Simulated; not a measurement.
# AlGeIr3: a trial structure relaxed

Where does this trial cell of AlGeIr3 go when cell and atoms are let free?

Method: DFT PBE, scalar-relativistic, plane waves, PAW.

### Step 1. Starting point

Symmetry: Pm-3m, No. 221, cubic system. The conventional cell has a = 4.401 Å, b = 4.401 Å, c = 4.401 Å, α = 90.00°, β = 90.00°, γ = 90.00°. Al (site symmetry m-3m) is surrounded by 12 Ir at 3.11 Å. Ge (site symmetry m-3m) is surrounded by 6 Ir at 2.20 Å. Ir (site symmetry 4/mmm) has 2 Ge at 2.20 Å in its first shell of neighbours.

Coordinates:

```cif
data_structure
_symmetry_space_group_name_H-M 'P 1'
_symmetry_Int_Tables_number 1
_cell_length_a 4.4007
_cell_length_b 4.4007
_cell_length_c 4.4007
_cell_angle_alpha 90.000
_cell_angle_beta 90.000
_cell_angle_gamma 90.000
_cell_volume 85.23
loop_
_atom_site_label
_atom_site_type_symbol
_atom_site_fract_x
_atom_site_fract_y
_atom_site_fract_z
_atom_site_occupancy
Al1 Al 0.50000 0.50000 0.50000 1
Ge1 Ge 0.00000 0.00000 0.00000 1
Ir1 Ir 0.50000 0.00000 0.00000 1
Ir2 Ir 0.00000 0.50000 0.00000 1
Ir3 Ir 0.00000 0.00000 0.50000 1
```

The cell is invented: random cell by space group and Wyckoff sites (Pm-3m, No. 221). The dimensions are guesses.

### Step 2. Probe: one point on a coarse mesh

input.yaml reads:

```yaml
crystal:
  lattice:
    - [4.40074316, 0.0, 0.0]
    - [0.0, 4.40074316, 0.0]
    - [0.0, 0.0, 4.40074316]
  atoms:
    - { symbol: Al, position: [0.5, 0.5, 0.5] }
    - { symbol: Ge, position: [0.0, 0.0, 0.0] }
    - { symbol: Ir, position: [0.5, 0.0, 0.0] }
    - { symbol: Ir, position: [0.0, 0.5, 0.0] }
    - { symbol: Ir, position: [0.0, 0.0, 0.5] }
basis:
  ecutwfc: 420
kpoints:
  mp_grid: { grid: [4, 4, 4] }
hamiltonian:
  xc: pbe
scf:
  occupations: { method: gaussian, width: 0.1 }
  lower_state_search: "off"
output:
  forces: true
  stress: true
  eigenvalues: true
```

The run is started by

```bash
> dft run input.yaml --threads 1 --pin off --max-ram 2560MiB --backend cpu --events-out ev --progress --plain --runs-dir out
```

The program printed, shortened:

```text
Warning: RAYON_NUM_THREADS=1 ignored (pool sized by the plan → 1); use --threads N
[...]
Pseudopotentials: kind: paw
Pseudopotential: Al, paw, valence charge 3, recommended cutoff 420 eV (normal), Al.paw
Pseudopotential: Ge, paw, valence charge 14, recommended cutoff 420 eV (normal), Ge.paw
Pseudopotential: Ir, paw, valence charge 17, recommended cutoff 420 eV (normal), Ir.paw
Functional definition: PBE
[...]
Crystal: 5 atoms, lattice volume = 85.227 Å³
Basis set: ecut = 420 eV, 1743 PW (Γ), exchange–correlation on 60×60×60 points (8 copies of the dense FFT grid, shifted against one another)
Bands: 41, of which v1, the nominal top of the filled ones, is band 34 counted from 1 (33 counted from 0)
Symmetry: 48 space group operations
Space group: Pm-3m (ITA 221), of the structure as read, at distance tolerance 4.4e-5 Å
k-points: 10 of 64
[...]
SCF iter   1: F=—  HF=-40633.560626 eV  |F-HF|=—  |Δ(HF+E_count)|=         —  Δρ=8.50e-3  dr2=7.14e-2  ethr=1.77e-3  ⟨swp⟩=6.5  Hψ=1514  notcnv=0
[...]
SCF iter   7: F=-40633.546852 eV  HF=-40633.546852 eV  |F-HF|=1.94e-8  |Δ(HF+E_count)|=   2.86e-7  Δρ=4.71e-6  dr2=2.21e-8  ethr=1.47e-10  ⟨swp⟩=5.5  Hψ=1465  notcnv=0
[...]
SCF converged after 7 iterations
Free energy (F): -40633.546852 eV
[...]
E sigma→0 (E₀):  -40633.542415 eV
Entropy (-TS):   -0.008875 eV (-1.775 meV/atom)
Fermi energy:    16.140088 eV
[...]
--- Forces (eV/Å), atoms counted from 1 ---
  atom   1  Al     0.00000000     0.00000000     0.00000000
  atom   2  Ge    -0.00000000     0.00000000    -0.00000000
  atom   3  Ir     0.00000000    -0.00000000     0.00000000
  atom   4  Ir     0.00000000    -0.00000000     0.00000000
  atom   5  Ir     0.00000000     0.00000000    -0.00000000
[...]
--- Stress (GPa, compression-positive) ---
       14.577606       0.000000       0.000000
        0.000000      14.577606       0.000000
        0.000000       0.000000      14.577606
  P = ⅓ Tr σ = 14.5776 GPa (145.776 kbar)
--- Band table (eV; the first three rows and the last of 10) ---
[...]
```

It took 1.2 s on 1 thread of Intel Xeon Gold 6455B (Sapphire Rapids), shared host; peak memory 0.38 GiB.

From the probe: pressure 14.6 GPa, largest force 0.00 eV/Å, gap on this mesh none (metal). A cheap, loose relaxation comes first.

### Step 3. Rough relaxation on the coarse mesh

input.yaml, as its differences from that of step 2:

```diff
@@ -24 +24,6 @@
   eigenvalues: true
+relax:
+  adjacent_minimum: "off"
+  f_tol: 0.04
+  max_steps: 70
+  cell: { stress_tol: 0.4 }
```

The run is started by

```bash
> dft run input.yaml --threads 1 --pin off --max-ram 2560MiB --backend cpu --events-out ev --progress --plain --runs-dir out
```

The program printed:

```text
Warning: RAYON_NUM_THREADS=1 ignored (pool sized by the plan → 1); use --threads N
Engine: dft, x86_64-unknown-linux-gnu
Pseudopotentials: kind: paw
Pseudopotential: Al, paw, valence charge 3, recommended cutoff 420 eV (normal), Al.paw
Pseudopotential: Ge, paw, valence charge 14, recommended cutoff 420 eV (normal), Ge.paw
Pseudopotential: Ir, paw, valence charge 17, recommended cutoff 420 eV (normal), Ir.paw
Functional definition: PBE
  parameter kappa = 0.804
  parameter beta = 0.06672455060314922
  exchange = pbe_x(kappa = kappa, mu = beta*pi^2/3)
  correlation = pbe_c(beta = beta)
Crystal: 5 atoms, lattice volume = 85.227 Å³
Basis set: ecut = 420 eV, 1743 PW (Γ), exchange–correlation on 60×60×60 points (8 copies of the dense FFT grid, shifted against one another)
Bands: 41, of which v1, the nominal top of the filled ones, is band 34 counted from 1 (33 counted from 0)
Symmetry: 48 space group operations
Space group: Pm-3m (ITA 221), of the structure as read, at distance tolerance 4.4e-5 Å
k-points: 10 of 64
Non-local potential: Al, projectors of the file, l = 0: 2, l = 1: 2, l = 2: 1
Non-local potential: Ge, projectors of the file, l = 0: 2, l = 1: 2, l = 2: 3, l = 3: 1
Non-local potential: Ir, projectors of the file, l = 0: 3, l = 1: 2, l = 2: 2, l = 3: 1
PAW form: soft (Blöchl's): semilocal exchange-correlation on the pseudo side does not see the compensation charge
PAW one-centre angular grid: Al, 110 points (default); XC on 64 Gauss nodes
PAW one-centre angular grid: Ge, 590 points (default); XC on 64 Gauss nodes
PAW one-centre angular grid: Ir, 590 points (default); XC on 64 Gauss nodes
Initial density: superposition of atomic densities (neutral atoms: chi_scale 0, normalization atom), corrected by the library's trained network
Initial wavefunctions: pseudopotential atomic-orbital guess
Functional: x = pbe(κ = 0.804, μ = 0.2195149727645171), c = pbe(β = 0.06672455060314922)
SCF iter   1: F=—  HF=-40633.560626 eV  |F-HF|=—  |Δ(HF+E_count)|=         —  Δρ=8.50e-3  dr2=7.14e-2  ethr=1.77e-3  ⟨swp⟩=6.5  Hψ=1514  notcnv=0
preconditioner: auto → Resta (q_TF=auto, 2.628 Å⁻¹)  ε∞=6.3  [insulator: Δε(μ)=0.261 eV  Ē_g=11.551 eV  σ=0.100 eV  W_gap=0.69  n_scr=26 (ndim 8)  ℏωp=26.7 eV  f_vac=0.000  D(μ)=1.77/eV (n_scr^D=6)  ε∞_Penn≈6.3]
SCF iter   2: F=—  HF=-40633.549730 eV  |F-HF|=—  |Δ(HF+E_count)|=   1.09e-2  Δρ=4.00e-3  dr2=1.48e-2  ethr=1.05e-4  ⟨swp⟩=1.1  Hψ=491  notcnv=0
SCF iter   3: F=—  HF=-40633.546993 eV  |F-HF|=—  |Δ(HF+E_count)|=   2.74e-3  Δρ=7.01e-4  dr2=4.35e-4  ethr=2.18e-5  ⟨swp⟩=2.0  Hψ=524  notcnv=0
SCF iter   4: F=—  HF=-40633.546869 eV  |F-HF|=—  |Δ(HF+E_count)|=   1.25e-4  Δρ=1.52e-4  dr2=1.81e-5  ethr=6.40e-7  ⟨swp⟩=2.1  Hψ=563  notcnv=0
SCF iter   5: F=—  HF=-40633.546856 eV  |F-HF|=—  |Δ(HF+E_count)|=   1.29e-5  Δρ=6.86e-5  dr2=3.20e-6  ethr=2.66e-8  ⟨swp⟩=2.0  Hψ=577  notcnv=0
SCF iter   6: F=—  HF=-40633.546853 eV  |F-HF|=—  |Δ(HF+E_count)|=   2.96e-6  Δρ=2.41e-5  dr2=4.75e-7  ethr=4.71e-9  ⟨swp⟩=2.0  Hψ=509  notcnv=0
SCF iter   7: F=-40633.546852 eV  HF=-40633.546852 eV  |F-HF|=1.93e-8  |Δ(HF+E_count)|=   2.86e-7  Δρ=4.70e-6  dr2=2.20e-8  ethr=1.47e-10  ⟨swp⟩=8.7  Hψ=1588  notcnv=0
SCF 1 converged in 7 iterations: F = -40633.546852 eV  dr2 = 2.20e-8
relax step   1: F+E_penalty+E_count = -40633.54685245 eV  Δ(F+E_penalty+E_count) = +0.000e0 eV  max|allowed force component| = 3.264e-28 eV/Å  Δτ_max = 0.0000 Å  P = +14.578 GPa  Ω = 85.227 Å³  (7 SCF iters, dr2 threshold 1.00e-7 eV, accepted)
Crystal: 5 atoms, lattice volume = 94.500 Å³
Basis set: ecut = 420 eV, 1839 PW (Γ), exchange–correlation on 60×60×60 points (8 copies of the dense FFT grid, shifted against one another)
Initial density: handed on by an earlier stage of this run
Initial wavefunctions: those handed on with the density
iter 1 solved again at ethr=5.89e-5 eV; its pass at ethr=3.10e-3 eV (dr2=4.00e-2 eV) is discarded
SCF iter   1: F=—  HF=-40633.822632 eV  |F-HF|=—  |Δ(HF+E_count)|=         —  Δρ=4.07e-3  dr2=4.08e-2  ethr=5.89e-5  ⟨swp⟩=1.0  Hψ=1816  notcnv=0
preconditioner: auto → Resta (q_TF=auto, 2.583 Å⁻¹)  ε∞=6.6  [insulator: Δε(μ)=0.209 eV  Ē_g=10.753 eV  σ=0.100 eV  W_gap=0.72  n_scr=26 (ndim 8)  ℏωp=25.3 eV  f_vac=0.000  D(μ)=1.97/eV (n_scr^D=6)  ε∞_Penn≈6.6]
SCF iter   2: F=—  HF=-40633.815257 eV  |F-HF|=—  |Δ(HF+E_count)|=   7.38e-3  Δρ=2.35e-3  dr2=1.45e-2  ethr=5.89e-5  ⟨swp⟩=2.0  Hψ=450  notcnv=0
SCF iter   3: F=—  HF=-40633.811889 eV  |F-HF|=—  |Δ(HF+E_count)|=   3.37e-3  Δρ=8.58e-4  dr2=9.07e-4  ethr=2.13e-5  ⟨swp⟩=2.1  Hψ=567  notcnv=0
SCF iter   4: F=—  HF=-40633.811262 eV  |F-HF|=—  |Δ(HF+E_count)|=   6.27e-4  Δρ=2.55e-4  dr2=5.61e-5  ethr=1.33e-6  ⟨swp⟩=2.1  Hψ=596  notcnv=0
SCF iter   5: F=—  HF=-40633.811239 eV  |F-HF|=—  |Δ(HF+E_count)|=   2.31e-5  Δρ=4.74e-5  dr2=2.12e-6  ethr=8.24e-8  ⟨swp⟩=2.5  Hψ=641  notcnv=0
SCF iter   6: F=-40633.811239 eV  HF=-40633.811239 eV  |F-HF|=9.79e-8  |Δ(HF+E_count)|=   6.26e-7  Δρ=1.33e-5  dr2=1.65e-7  ethr=7.35e-10  ⟨swp⟩=6.2  Hψ=1607  notcnv=0
SCF 2 converged in 6 iterations: F = -40633.811239 eV  dr2 = 1.65e-7
relax step   2: F+E_penalty+E_count = -40633.81123866 eV  Δ(F+E_penalty+E_count) = -2.644e-1 eV  max|allowed force component| = 9.243e-30 eV/Å  Δτ_max = 0.0000 Å  P = -3.555 GPa  Ω = 94.500 Å³  energy of the carried Pulay correction = -3.551e-3 eV  (6 SCF iters, dr2 threshold 5.00e-7 eV, accepted)
Crystal: 5 atoms, lattice volume = 92.526 Å³
iter 1 solved again at ethr=2.06e-6 eV; its pass at ethr=3.10e-3 eV (dr2=1.40e-3 eV) is discarded
SCF iter   1: F=—  HF=-40633.837954 eV  |F-HF|=—  |Δ(HF+E_count)|=         —  Δρ=8.22e-4  dr2=1.51e-3  ethr=2.06e-6  ⟨swp⟩=1.0  Hψ=1764  notcnv=0
preconditioner: auto → Resta (q_TF=auto, 2.592 Å⁻¹)  ε∞=6.4  [insulator: Δε(μ)=0.235 eV  Ē_g=10.973 eV  σ=0.100 eV  W_gap=0.69  n_scr=26 (ndim 8)  ℏωp=25.6 eV  f_vac=0.000  D(μ)=1.79/eV (n_scr^D=6)  ε∞_Penn≈6.4]
SCF iter   2: F=—  HF=-40633.837677 eV  |F-HF|=—  |Δ(HF+E_count)|=   2.77e-4  Δρ=4.73e-4  dr2=5.38e-4  ethr=2.06e-6  ⟨swp⟩=2.0  Hψ=469  notcnv=0
SCF iter   3: F=—  HF=-40633.837543 eV  |F-HF|=—  |Δ(HF+E_count)|=   1.34e-4  Δρ=1.70e-4  dr2=3.61e-5  ethr=7.91e-7  ⟨swp⟩=2.0  Hψ=555  notcnv=0
SCF iter   4: F=—  HF=-40633.837516 eV  |F-HF|=—  |Δ(HF+E_count)|=   2.68e-5  Δρ=5.10e-5  dr2=2.30e-6  ethr=5.30e-8  ⟨swp⟩=2.0  Hψ=598  notcnv=0
iter 5 did not close the SCF: its close was put off for the readings that it lacked (scf_convergence_deferred on its scf_iter line)
SCF iter   5: F=-40633.837516 eV  HF=-40633.837516 eV  |F-HF|=5.31e-8  |Δ(HF+E_count)|=   5.01e-7  Δρ=1.02e-5  dr2=9.59e-8  ethr=3.38e-9  ⟨swp⟩=2.4  Hψ=630  notcnv=0
SCF iter   6: F=-40633.837516 eV  HF=-40633.837516 eV  |F-HF|=4.73e-9  |Δ(HF+E_count)|=   3.33e-8  Δρ=2.81e-6  dr2=7.40e-9  ethr=1.41e-10  ⟨swp⟩=2.2  Hψ=1233  notcnv=0
SCF 3 converged in 6 iterations: F = -40633.837516 eV  dr2 = 7.40e-9
relax step   3: F+E_penalty+E_count = -40633.83751561 eV  Δ(F+E_penalty+E_count) = -2.628e-2 eV  max|allowed force component| = 6.592e-30 eV/Å  Δτ_max = 0.0000 Å  P = -0.532 GPa  Ω = 92.526 Å³  energy of the carried Pulay correction = -2.826e-3 eV  (6 SCF iters, dr2 threshold 5.00e-7 eV, accepted)
Crystal: 5 atoms, lattice volume = 92.188 Å³
Basis set: ecut = 420 eV, 1791 PW (Γ), exchange–correlation on 60×60×60 points (8 copies of the dense FFT grid, shifted against one another)
iter 1 solved again at ethr=6.62e-8 eV; its pass at ethr=3.10e-3 eV (dr2=4.50e-5 eV) is discarded
SCF iter   1: F=—  HF=-40633.838206 eV  |F-HF|=—  |Δ(HF+E_count)|=         —  Δρ=1.41e-4  dr2=4.46e-5  ethr=6.62e-8  ⟨swp⟩=2.0  Hψ=1725  notcnv=0
preconditioner: auto → Resta (q_TF=auto, 2.593 Å⁻¹)  ε∞=6.5  [insulator: Δε(μ)=0.234 eV  Ē_g=10.985 eV  σ=0.100 eV  W_gap=0.69  n_scr=26 (ndim 8)  ℏωp=25.7 eV  f_vac=0.000  D(μ)=1.81/eV (n_scr^D=6)  ε∞_Penn≈6.5]
SCF iter   2: F=—  HF=-40633.838184 eV  |F-HF|=—  |Δ(HF+E_count)|=   2.19e-5  Δρ=8.04e-5  dr2=1.59e-5  ethr=6.57e-8  ⟨swp⟩=2.0  Hψ=474  notcnv=0
SCF iter   3: F=—  HF=-40633.838180 eV  |F-HF|=—  |Δ(HF+E_count)|=   3.85e-6  Δρ=2.97e-5  dr2=1.20e-6  ethr=2.34e-8  ⟨swp⟩=2.1  Hψ=559  notcnv=0
iter 4 did not close the SCF: its close was put off for the readings that it lacked (scf_convergence_deferred on its scf_iter line)
SCF iter   4: F=-40633.838179 eV  HF=-40633.838179 eV  |F-HF|=2.37e-8  |Δ(HF+E_count)|=   7.74e-7  Δρ=8.22e-6  dr2=5.63e-8  ethr=1.76e-9  ⟨swp⟩=2.0  Hψ=592  notcnv=0
iter 5 did not close the SCF: its close was put off for the readings that it lacked (scf_convergence_deferred on its scf_iter line)
SCF iter   5: F=-40633.838179 eV  HF=-40633.838179 eV  |F-HF|=1.86e-9  |Δ(HF+E_count)|=   1.11e-8  Δρ=1.77e-6  dr2=3.27e-9  ethr=8.28e-11  ⟨swp⟩=2.6  Hψ=625  notcnv=0
SCF iter   6: F=-40633.838179 eV  HF=-40633.838179 eV  |F-HF|=1.24e-10  |Δ(HF+E_count)|=  9.09e-10  Δρ=5.10e-7  dr2=2.59e-10  ethr=4.81e-12  ⟨swp⟩=1.0  Hψ=1027  notcnv=0
SCF 4 converged in 6 iterations: F = -40633.838179 eV  dr2 = 2.59e-10
relax step   4: F+E_penalty+E_count = -40633.83817906 eV  Δ(F+E_penalty+E_count) = -6.634e-4 eV  max|allowed force component| = 8.385e-30 eV/Å  Δτ_max = 0.0000 Å  P = +0.026 GPa  Ω = 92.188 Å³  energy of the carried Pulay correction = -2.700e-3 eV  (6 SCF iters, dr2 threshold 5.00e-7 eV, accepted)
Basis set: ecut = 420 eV, 1791 PW (Γ), exchange–correlation on 64×64×64 points (8 copies of the dense FFT grid, shifted against one another)
Initial wavefunctions: pseudopotential atomic-orbital guess (no wavefunctions were taken with the density)
iter 1 solved again at ethr=1.57e-7 eV; its pass at ethr=3.10e-3 eV (dr2=1.07e-4 eV) is discarded
SCF iter   1: F=—  HF=-40633.837426 eV  |F-HF|=—  |Δ(HF+E_count)|=         —  Δρ=9.52e-4  dr2=2.01e-5  ethr=1.57e-7  ⟨swp⟩=3.0  Hψ=2397  notcnv=0
preconditioner: auto → Resta (q_TF=auto, 2.593 Å⁻¹)  ε∞=6.5  [insulator: Δε(μ)=0.234 eV  Ē_g=10.983 eV  σ=0.100 eV  W_gap=0.69  n_scr=26 (ndim 8)  ℏωp=25.7 eV  f_vac=0.000  D(μ)=1.82/eV (n_scr^D=6)  ε∞_Penn≈6.5]
SCF iter   2: F=—  HF=-40633.839865 eV  |F-HF|=—  |Δ(HF+E_count)|=   2.44e-3  Δρ=4.83e-4  dr2=5.18e-6  ethr=2.95e-8  ⟨swp⟩=2.0  Hψ=478  notcnv=0
SCF iter   3: F=—  HF=-40633.840676 eV  |F-HF|=—  |Δ(HF+E_count)|=   8.11e-4  Δρ=1.17e-5  dr2=3.22e-8  ethr=7.62e-9  ⟨swp⟩=1.2  Hψ=444  notcnv=0
SCF iter   4: F=—  HF=-40633.840676 eV  |F-HF|=—  |Δ(HF+E_count)|=   2.39e-7  Δρ=2.59e-6  dr2=3.95e-9  ethr=4.74e-11  ⟨swp⟩=2.0  Hψ=725  notcnv=0
iter 5 did not close the SCF: its close was put off for the readings that it lacked (scf_convergence_deferred on its scf_iter line)
SCF iter   5: F=-40633.840676 eV  HF=-40633.840676 eV  |F-HF|=1.53e-10  |Δ(HF+E_count)|=   1.96e-9  Δρ=7.54e-7  dr2=4.21e-10  ethr=5.81e-12  ⟨swp⟩=2.0  Hψ=539  notcnv=0
SCF iter   6: F=-40633.840676 eV  HF=-40633.840676 eV  |F-HF|=0.00e0  |Δ(HF+E_count)|=  2.91e-11  Δρ=2.07e-7  dr2=5.07e-11  ethr=1.00e-12  ⟨swp⟩=2.3  Hψ=1300  notcnv=0
SCF 5 converged in 6 iterations: F = -40633.840676 eV  dr2 = 5.07e-11
relax step   5: F+E_penalty+E_count = -40633.84067603 eV  Δ(F+E_penalty+E_count) = -2.497e-3 eV  max|allowed force component| = 1.865e-29 eV/Å  Δτ_max = 0.0000 Å  P = +0.023 GPa  Ω = 92.188 Å³  stress off target by 2.32e-2 GPa  SCF on the basis re-selected at this cell (its energy is not comparable with the rows above)  (6 SCF iters)
basis re-selected at this cell: Δ(F+E_penalty+E_count) = -2.497e-3 eV, ΔP = -0.002 GPa vs the last step (what re-selecting the basis moved, of the pressure what is left beyond the Pulay correction that the steps carried, after the strain that the cell walked since its last selection, with what the two solves' SCF thresholds leave and, on support functions, any second-order correction that the steps lacked; it is no measure of the basis error at this ecutwfc). The dense FFT grid was sized anew with the basis: this SCF ran on 32×32×32 points, the steps before it on 30×30×30, so part of this shift can come from that change (see relax.cell in the input reference). This SCF's stress stands 2.32e-2 GPa from its target on what of the cell is left free (relax.cell.stress_tol is 4.00e-1 GPa) and its largest allowed force component is 1.86e-29 eV/Å (relax.f_tol is 4.00e-2 eV/Å): within both
SCF converged after 6 iterations
Free energy (F): -40633.840676 eV
Harris-Foulkes:  -40633.840676 eV  (|F-HF|=0.00e0)
Internal energy: -40633.831595 eV  (E = F + TS)
E sigma→0 (E₀):  -40633.836136 eV
Entropy (-TS):   -0.009081 eV (-1.816 meV/atom)
Fermi energy:    14.510639 eV
--- Per-component energies (eV) ---
  E_band       = -805.281937
  E_kinetic    = 2010.909950
  E_local      = -8844.654686  (includes V_loc(G=0)·N_el)
  E_nonlocal   = 652.773305
  E_hartree    = 3691.186838
  E_xc         = -916.241600
  E_vxc        = -989.683064  (∫ρ·V_xc dr)
  E_paw        = -30160.498928  (= ΣΔE_a)
  E_vpaw       = -1017.001928  (= ΣTr[D̂ρ^β])
  E_aug_tail   = 0.000550  (compensation charges beyond the density's cutoff)
  E_ewald      = -7067.307024
  E_smearing   = -0.009081  (= −TS)
  E_closure    = -0.000000  (closes the sum)
  Σ components = -40633.840676   (vs F -40633.840676, Δ=0.00e0)
--- Forces (eV/Å), atoms counted from 1 ---
  atom   1  Al    -0.00000000    -0.00000000     0.00000000
  atom   2  Ge    -0.00000000     0.00000000    -0.00000000
  atom   3  Ir     0.00000000     0.00000000     0.00000000
  atom   4  Ir    -0.00000000    -0.00000000     0.00000000
  atom   5  Ir    -0.00000000     0.00000000     0.00000000
  max |Σ_I F_I| component: 2.25e-29 eV/Å
--- Stress (GPa, compression-positive) ---
        0.023197       0.000000       0.000000
        0.000000       0.023197      -0.000000
        0.000000      -0.000000       0.023197
  P = ⅓ Tr σ = 0.0232 GPa (0.232 kbar)
--- Band table (eV; the first three rows and the last of 10) ---
  k-point 0: bands = ["-77.1283", "-77.1218", "-77.1218", "-34.5074", "-34.5074", "-34.5074", "-33.8836", "-33.8836", "-33.8836", "-33.8749", "-33.8749", "-33.8749", "-10.4263", "-10.4263", "-10.2653", "-10.2653", "-10.2653", "1.7628", "7.5432", "10.2963", "10.2963", "10.2963", "11.0494", "11.0494", "12.2839", "12.2839", "12.2839", "12.6873", "12.6873", "13.1420", "13.1420", "13.1420", "14.3849", "14.3849", "14.3849", "14.7077", "16.4112", "17.1261", "17.1261", "17.1261", "17.8328"]
  k-point 1: bands = ["-77.1274", "-77.1226", "-77.1218", "-34.5111", "-34.5065", "-34.5065", "-33.8859", "-33.8829", "-33.8829", "-33.8767", "-33.8767", "-33.8751", "-10.4262", "-10.3884", "-10.2652", "-10.2608", "-10.2608", "2.1818", "7.8173", "9.6305", "10.3299", "10.3299", "10.3918", "11.0014", "11.4881", "11.5809", "11.5809", "12.7053", "12.8643", "12.9717", "13.1534", "13.1534", "14.2858", "14.3857", "15.1849", "15.1849", "15.7501", "17.6875", "17.6875", "17.7371", "18.3567"]
  k-point 2: bands = ["-77.1261", "-77.1238", "-77.1218", "-34.5148", "-34.5055", "-34.5055", "-33.8882", "-33.8815", "-33.8815", "-33.8792", "-33.8792", "-33.8754", "-10.4262", "-10.3506", "-10.2652", "-10.2563", "-10.2563", "2.7511", "7.4091", "9.4888", "9.8369", "10.4125", "10.4125", "10.4997", "11.0864", "11.0864", "12.2308", "12.6198", "12.7159", "12.7908", "13.0243", "13.0243", "13.5333", "14.3865", "15.5002", "16.0796", "16.0796", "17.6394", "18.1010", "18.1010", "18.8178"]
  k-point 9: bands = ["-77.1238", "-77.1238", "-77.1238", "-34.6040", "-34.4697", "-34.4697", "-33.9205", "-33.9205", "-33.9205", "-33.8433", "-33.8433", "-33.8433", "-10.3090", "-10.3090", "-10.2473", "-10.2473", "-10.2473", "5.4676", "7.1372", "7.1372", "7.1372", "8.9268", "11.7755", "11.7755", "11.7755", "11.9808", "11.9808", "11.9808", "12.9020", "12.9020", "12.9020", "13.6361", "13.6361", "14.3865", "14.3865", "14.3865", "15.5426", "15.8890", "15.8890", "15.8890", "23.6198"]
--- Relaxed structure (4 steps of the walk, 4 accepted, 1 SCFs on fresh bases) ---
  F+E_penalty+E_count = -40633.84067603 eV   max|allowed force component| = 1.865e-29 eV/Å   (the final SCF, on the basis selected at the relaxed cell)
  cell:  # Å, volume = 92.1877 Å³
    - [4.5174258667040945, -2.798616950437702e-34, 1.925929944387236e-34]
    - [-4.072539361568842e-34, 4.5174258667040945, -2.5679065925163143e-34]
    - [3.209883240645393e-34, -2.5679065925163143e-34, 4.5174258667040945]
  atoms:
    - { symbol: Al, position: [0.5, 0.5, 0.5] }
    - { symbol: Ge, position: [5.485055839899659e-34, -1.1670331574253028e-34, 3.5010994722752443e-35] }
    - { symbol: Ir, position: [0.5, -3.209341182919509e-34, 6.418682365839429e-35] }
    - { symbol: Ir, position: [-4.726484287572534e-34, 0.5, 6.418682365840505e-35] }
    - { symbol: Ir, position: [-3.5594511301469695e-34, 4.9598909190577e-34, 0.5] }
```

It took 6.6 s on 1 thread of Intel Xeon Gold 6455B (Sapphire Rapids), shared host; peak memory 0.41 GiB.

The steps of the relaxation:

| step | energy from step 1 (eV/cell) | largest force component (eV/Å) | pressure (GPa) | volume (Å³) |
| --- | --- | --- | --- | --- |
| 1 | 0.0000 | 0.0000 | 14.58 | 85.23 |
| 2 | -0.2644 | 0.0000 | -3.56 | 94.50 |
| 3 | -0.2907 | 0.0000 | -0.53 | 92.53 |
| 4 | -0.2913 | 0.0000 | 0.03 | 92.19 |
| 5 | -0.2938 | 0.0000 | 0.02 | 92.19 |

Step 1 is the start. Step 5 repeats the geometry before it on a plane-wave basis chosen anew for that cell, so its energy need not be comparable with the rows above.

|  | before | after | change |
| --- | --- | --- | --- |
| a (Å) | 4.401 | 4.517 | +2.7 % |
| b (Å) | 4.401 | 4.517 | +2.7 % |
| c (Å) | 4.401 | 4.517 | +2.7 % |
| volume (Å³/atom) | 17.05 | 18.44 | +8.2 % |
| shortest distance (Å) | 2.200 | 2.259 | +2.7 % |
| space group (0.01 Å) | Pm-3m | Pm-3m | same |

Forces and stress were held to the start's 48 operations: a distortion of lower symmetry was not tested.

(Continued in part 2 of 2.)
